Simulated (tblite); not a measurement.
# GFN2-xTB run of CH5FOSSi2 (SMILES FC1O[SiH2]S[SiH2]1)

Aim: the solvation energy at fixed shape (ALPB, dmf) of CH5FOSSi2 at GFN2-xTB, from 2 runs. 

The calculation is run with tblite 0.8.0.

2 further runs of the same task are left out: 2 that didn't finish.

### 1 The molecule

CH5FOSSi2 has 11 atoms, charge 0, and is taken as a singlet. As SMILES, `FC1O[SiH2]S[SiH2]1`. Geometry: a rough force-field guess. This is one conformer, not always the lowest.

Bond lengths: F1–C2 1.379 Å, C2–O3 1.443 Å, O3–Si4 1.586 Å, Si4–S5 2.159 Å, C2–Si6 1.876 Å, S5–Si6 2.148 Å, C2–H7 1.107 Å, Si4–H8 1.506 Å, Si4–H9 1.508 Å, Si6–H10 1.476 Å, Si6–H11 1.474 Å. Some angles: F1–C2–O3 107.9°, F1–C2–Si6 110.7°, O3–C2–Si6 113.9°, C2–O3–Si4 112.2°, O3–Si4–S5 109.1°, Si4–S5–Si6 86.7°, C2–Si6–S5 103.5°, F1–C2–H7 102.9°, O3–C2–H7 109.6°, Si6–C2–H7 111.3°.

### 2 Energy and one-electron properties at GFN2-xTB

molecule.xyz

```xyz
11
start geometry
F      1.762500     0.110900     1.133900
C      0.994600    -0.586500     0.226000
O     -0.164900    -1.091600     0.920600
Si    -1.380700    -0.073300     0.879100
S     -1.541600     0.755300    -1.108600
Si     0.584000     0.487100    -1.256300
H      1.653600    -1.429300    -0.059000
H     -2.654400    -0.834700     1.135000
H     -1.281500     1.033000     1.899300
H      1.254100     1.801600    -1.230600
H      0.839600    -0.229500    -2.518800
```

xtb_job.py

```python
import json
import numpy as np
from tblite.interface import Calculator
from tblite.interface import symbols_to_numbers

symbols = list(map(str, np.loadtxt("molecule.xyz", skiprows=2, usecols=0, dtype=str, ndmin=1)))
numbers = np.array(symbols_to_numbers(symbols))
positions = np.loadtxt("molecule.xyz", skiprows=2, usecols=(1, 2, 3), ndmin=2) / 0.52917721

def run(charge, uhf):
    calculator = Calculator("GFN2-xTB", numbers, positions, charge=charge, uhf=uhf)
    calculator.add("spin-polarization", 1.0)
    return calculator.singlepoint()

states = [[0, 0], [0, 2], [0, 4], [0, 6]]  # charge, unpaired electrons
runs = [run(q, n) for q, n in states]
e = np.array([x.get('energy') for x in runs])
for (q, n), x in zip(states, e):
    print(f"charge {q:+d}, {n} unpaired: E = {x:.8f} Eh, relative {(x - e[0]) * 2625.4996:.4f} kJ/mol")
out = {k: np.asarray(runs[0].get(k)).tolist() for k in ("energy", "gradient", "charges", "dipole", "orbital-energies", "orbital-occupations")}
out.update(symbols=symbols, positions=(positions * 0.529177210903).tolist(), state_energies=e.tolist(), state_charges=[x.get("charges").tolist() for x in runs])
json.dump(out, open("results.json", "w"))
```

Run with:

```sh
$ python xtb_job.py
```

Standard output:

```text
------------------------------------------------------------
  cycle        total energy    energy error   density error
------------------------------------------------------------
      1     -19.84422157434  -1.9950134E+01   2.8904709E-01
      2     -20.26415239749  -4.1993082E-01   1.3336093E-01
      3     -20.27970599352  -1.5553596E-02   8.6103086E-02
[... 10 lines of this table left out ...]
     14     -20.28593744671  -2.5371882E-09   9.8173391E-06
------------------------------------------------------------

 total:                                   0.019 sec
------------------------------------------------------------
  cycle        total energy    energy error   density error
------------------------------------------------------------
      1     -19.66779082447  -1.9773703E+01   2.8026176E-01
      2     -19.98307061607  -3.1527979E-01   2.3446928E-01
      3     -20.09577494411  -1.1270433E-01   1.3686112E-01
[... 13 lines of this table left out ...]
     17     -20.11154553608  -1.1172454E-07   1.9658701E-05
------------------------------------------------------------

 total:                                   0.024 sec
------------------------------------------------------------
  cycle        total energy    energy error   density error
------------------------------------------------------------
      1     -19.56511610484  -1.9671029E+01   2.8596132E-01
      2     -19.55807789623   7.0382086E-03   2.5150254E-01
      3     -18.94514788417   6.1293001E-01   2.4873343E-01
[... 27 lines of this table left out ...]
     31     -19.89638714778  -2.3209168E-09   8.5171385E-06
------------------------------------------------------------

 total:                                   0.042 sec
------------------------------------------------------------
  cycle        total energy    energy error   density error
------------------------------------------------------------
      1     -19.39479696721  -1.9500710E+01   2.9701983E-01
      2     -19.39687915870  -2.0821915E-03   3.0098009E-01
      3     -19.57652150679  -1.7964235E-01   1.7266952E-01
[... 29 lines of this table left out ...]
     33     -19.67029465979  -3.8311043E-10   8.9904846E-06
------------------------------------------------------------

 total:                                   0.050 sec
charge +0, 0 unpaired: E = -20.28593745 Eh, relative 0.0000 kJ/mol
charge +0, 2 unpaired: E = -20.11154554 Eh, relative 457.8659 kJ/mol
charge +0, 4 unpaired: E = -19.89638715 Eh, relative 1022.7642 kJ/mol
charge +0, 6 unpaired: E = -19.67029466 Eh, relative 1616.3699 kJ/mol
```

Run time: 0.32 s. Hardware: 1 thread of AMD EPYC 7R43 (Zen 3), shared host.

Atomic charges (e):

```
atom  Mulliken
  F1    -0.259
  C2    +0.157
  O3    -0.362
 Si4    +0.584
  S5    -0.395
 Si6    +0.495
  H7    +0.028
  H8    -0.076
  H9    -0.061
 H10    -0.049
 H11    -0.063
```

### 3 The charge distribution at GFN2-xTB (ALPB dmf)

xtb_job.py

```python
import json
import numpy as np
from tblite.interface import Calculator

symbols = ["F", "C", "O", "Si", "S", "Si", "H", "H", "H", "H", "H"]
numbers = np.array([9, 6, 8, 14, 16, 14, 1, 1, 1, 1, 1])
positions = np.array([  # bohr
    [3.330642, 0.209571, 2.142760],
    [1.879522, -1.108324, 0.427078],
    [-0.311616, -2.062825, 1.739682],
    [-2.609145, -0.138517, 1.661258],
    [-2.913202, 1.427310, -2.094950],
    [1.103600, 0.920486, -2.374063],
    [3.124851, -2.700986, -0.111494],
    [-5.016089, -1.577354, 2.144839],
    [-2.421684, 1.952087, 3.589157],
    [2.369906, 3.404531, -2.325497],
    [1.586614, -0.433692, -4.759842],
])

def run(charge, uhf):
    tb = Calculator("GFN2-xTB", numbers, positions, charge=charge, uhf=uhf)
    tb.set("verbosity", 0)
    tb.add("spin-polarization", 1.0)
    tb.add("alpb-solvation", "dmf")
    return tb.singlepoint()

states = [[0, 0], [0, 2], [0, 4]]  # charge, unpaired electrons
runs = [run(q, n) for q, n in states]
e = np.array([x.get('energy') for x in runs])
for (q, n), x in zip(states, e):
    print(f"charge {q:+d}, {n} unpaired: E = {x:.8f} Eh, relative {(x - e[0]) * 2625.4996:.4f} kJ/mol")
out = {k: np.asarray(runs[0].get(k)).tolist() for k in ("energy", "gradient", "charges", "dipole", "orbital-energies", "orbital-occupations")}
out.update(symbols=symbols, positions=(positions * 0.529177210903).tolist(), state_energies=e.tolist(), state_charges=[x.get("charges").tolist() for x in runs])
json.dump(out, open("results.json", "w"))
```

Run with:

```sh
$ python xtb_job.py
```

Standard output:

```text
charge +0, 0 unpaired: E = -20.29282554 Eh, relative 0.0000 kJ/mol
charge +0, 2 unpaired: E = -20.11831288 Eh, relative 458.1829 kJ/mol
charge +0, 4 unpaired: E = -19.90305516 Eh, relative 1023.3420 kJ/mol
```

It took 0.28 s on 1 thread of AMD EPYC 7R43 (Zen 3), shared host.

Atomic charges (e):

```
atom  Mulliken
  F1    -0.268
  C2    +0.154
  O3    -0.367
 Si4    +0.587
  S5    -0.399
 Si6    +0.497
  H7    +0.037
  H8    -0.084
  H9    -0.066
 H10    -0.040
 H11    -0.050
```

### 4 Outcome

Level: GFN2-xTB.

| quantity | value |
| --- | --- |
| gas phase: total energy | -20.28594 Eh |
| gas phase: dipole moment | 2.26 D |
| gas phase: HOMO energy | -10.69 eV |
| gas phase: LUMO energy | -6.50 eV |
| gas phase: HOMO–LUMO gap | 4.19 eV |
| gas phase: largest force on an atom | 3.391 eV/Å |
| ALPB, dmf: total energy | -20.29283 Eh |
| ALPB, dmf: dipole moment | 2.36 D |
| ALPB, dmf: HOMO energy | -10.82 eV |
| ALPB, dmf: LUMO energy | -6.61 eV |
| ALPB, dmf: HOMO–LUMO gap | 4.21 eV |
| ALPB, dmf: largest force on an atom | 3.355 eV/Å |
| energy change from gas to solvent at fixed shape | -0.187 eV |

The solvent model (ALPB, dmf) lowers the energy by 0.19 eV (−18.1 kJ/mol) at the same shape. The largest force (ALPB, dmf) is 3.35 eV/Å: the shape isn't a stationary point for this species at this level. The largest force (gas phase) is 3.39 eV/Å: the shape isn't a stationary point for this species at this level. Mulliken charges (gas phase) run from -0.40 on S5 to +0.58 on Si4. Mulliken charges (ALPB, dmf) run from -0.40 on S5 to +0.59 on Si4.
